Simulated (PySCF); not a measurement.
# RPA@PBE/6-31G(d) (spherical functions) run of Ge2H6O2 (SMILES [OH][GeH2][GeH2][OH])

Aim: the vertical ionisation energy of Ge2H6O2 at RPA@PBE/6-31G* (spherical functions), from 2 runs. 

The calculation is run with PySCF 2.14.0.

### 1 The molecule

Ge2H6O2: 10 atoms, total charge 0, spin state singlet. As SMILES, `[OH][GeH2][GeH2][OH]`. Geometry: relaxed at PBE0-D4/def2-TZVP.

Bond lengths: O1–Ge2 1.791 Å, Ge2–Ge3 2.444 Å, Ge3–O4 1.791 Å, O1–H5 0.960 Å, Ge2–H6 1.534 Å, Ge2–H7 1.547 Å, Ge3–H8 1.534 Å, Ge3–H9 1.547 Å, O4–H10 0.960 Å. Some angles: O1–Ge2–Ge3 109.9°, Ge2–Ge3–O4 109.9°, O1–Ge2–H6 103.9°, O1–Ge2–H7 109.4°, Ge3–Ge2–H6 113.2°, Ge3–Ge2–H7 110.2°, Ge2–O1–H5 112.5°, Ge2–Ge3–H8 113.2°, Ge2–Ge3–H9 110.2°, O4–Ge3–H8 103.9°.

### 2 A single-point energy at RPA@PBE/6-31G(d) (spherical functions)

File mol.xyz:

```xyz
10

O     -0.309300     2.455000    -0.006400
Ge     0.600700     0.984100     0.456700
Ge    -0.721500    -1.006400    -0.054200
O      0.308500    -2.466700     0.057800
H     -0.425000     2.532100    -0.955900
H      0.860000     1.168500     1.957800
H      1.943500     0.946400    -0.311300
H     -1.840500    -1.265700     0.963100
H     -1.315400    -0.903200    -1.479200
H      0.981900    -2.495100    -0.625400
```

File job.py:

```python
from pyscf import gto, dft
from pyscf.gw.rpa import RPA

mol = gto.M(
    atom='mol.xyz',
    max_memory=1860,
    basis='6-31g*',
    verbose=3,
    spin=0,
)

ks = dft.RKS(mol, xc='pbe')
ks.grids.level = 5
ks.conv_tol = 1e-10
ks.kernel()
if not ks.converged:
    ks = ks.newton().run(ks.mo_coeff, ks.mo_occ)

rpa = RPA(ks, frozen=20)
rpa.kernel()
e_exx = ks.to_hf().energy_tot(ks.make_rdm1())
etot = e_exx + rpa.e_corr
print('Final energy', etot)
```

Started as:

```console
OMP_NUM_THREADS=1 python job.py
```

The program printed:

```text
converged SCF energy = -4306.70418010971
E(RPA) = -4305.29014472994  E_corr = -1.24137627812162  E_hf = -4304.04876845182
Final energy -4304.556404828152
```

Run time: 45 s. Hardware: 1 thread of Arm Neoverse V1, shared host; peak memory 0.57 GiB.

### 3 The doublet cation at the same level

File input.py:

```python
from pyscf import gto, dft
from pyscf.gw.urpa import URPA

mol = gto.Mole()
mol.atom = '''
O     -0.584492     4.639278    -0.012094
Ge     1.135158     1.859679     0.863038
Ge    -1.363437    -1.901820    -0.102423
O      0.582981    -4.661387     0.109226
H     -0.803134     4.784976    -1.806389
H      1.625164     2.208145     3.699706
H      3.672683     1.788437    -0.588272
H     -3.478041    -2.391826     1.819995
H     -2.485746    -1.706801    -2.795283
H      1.855522    -4.715056    -1.181835
'''
mol.basis = '6-31g*'
mol.unit = 'bohr'
mol.spin = 1
mol.max_memory = 1860
mol.charge = 1
mol.verbose = 3
mol.build()

mf = dft.UKS(mol, xc='pbe')
mf.conv_tol = 1e-10
mf.grids.level = 5
mf.kernel()
if not mf.converged:
    mf = mf.newton().run(mf.mo_coeff, mf.mo_occ)

rpa = URPA(mf, frozen=20)
rpa.kernel()
e_exx = mf.to_hf().energy_tot(mf.make_rdm1())
e_final = e_exx + rpa.e_corr
print('E = %.10f Eh' % e_final)
```

Started as:

```console
OMP_NUM_THREADS=1 python input.py
```

The program printed:

```text
WARN: HOMO -0.279684521542217 >= LUMO -0.279684521542219

converged SCF energy = -4306.38189746686  <S^2> = 0.75214417  2S+1 = 2.002143
E(URPA) = -4304.96374956492  E_corr = -1.27263771105781  E_hf = -4303.69111185387
E = -4304.2296382603 Eh
```

It took 90 s on 1 thread of Arm Neoverse V1, shared host; peak memory 0.59 GiB.

### 4 Results

At RPA@PBE/6-31G* (spherical functions), 20 core orbitals frozen:

| quantity | value |
| --- | --- |
| singlet Ge2H6O2: total energy | -4304.55640 Eh |
| singlet Ge2H6O2: dipole moment (PBE Kohn–Sham density) | 2.28 D |
| singlet Ge2H6O2: HOMO energy (PBE Kohn–Sham orbitals) | -5.85 eV |
| singlet Ge2H6O2: LUMO energy (PBE Kohn–Sham orbitals) | -1.39 eV |
| singlet Ge2H6O2: HOMO–LUMO gap (PBE Kohn–Sham orbitals) | 4.46 eV |
| singlet Ge2H6O2: RPA correlation energy (valence) | -1241.4 mEh |
| doublet cation: total energy | -4304.22964 Eh |
| doublet cation: HOMO energy (PBE Kohn–Sham orbitals) (highest over α and β) | -12.38 eV |
| doublet cation: LUMO energy (PBE Kohn–Sham orbitals) (lowest over α and β) | -11.69 eV |
| doublet cation: RPA correlation energy (valence) | -1272.6 mEh |
| doublet cation: ⟨S²⟩ | 0.752 |
| vertical ionisation energy (to the doublet cation) | 8.892 eV |

**Reading.** The vertical ionisation energy comes to 8.89 eV (205 kcal/mol). Mulliken charges (doublet cation) of the mean-field density run from -0.49 on O4 to +0.46 on H5.
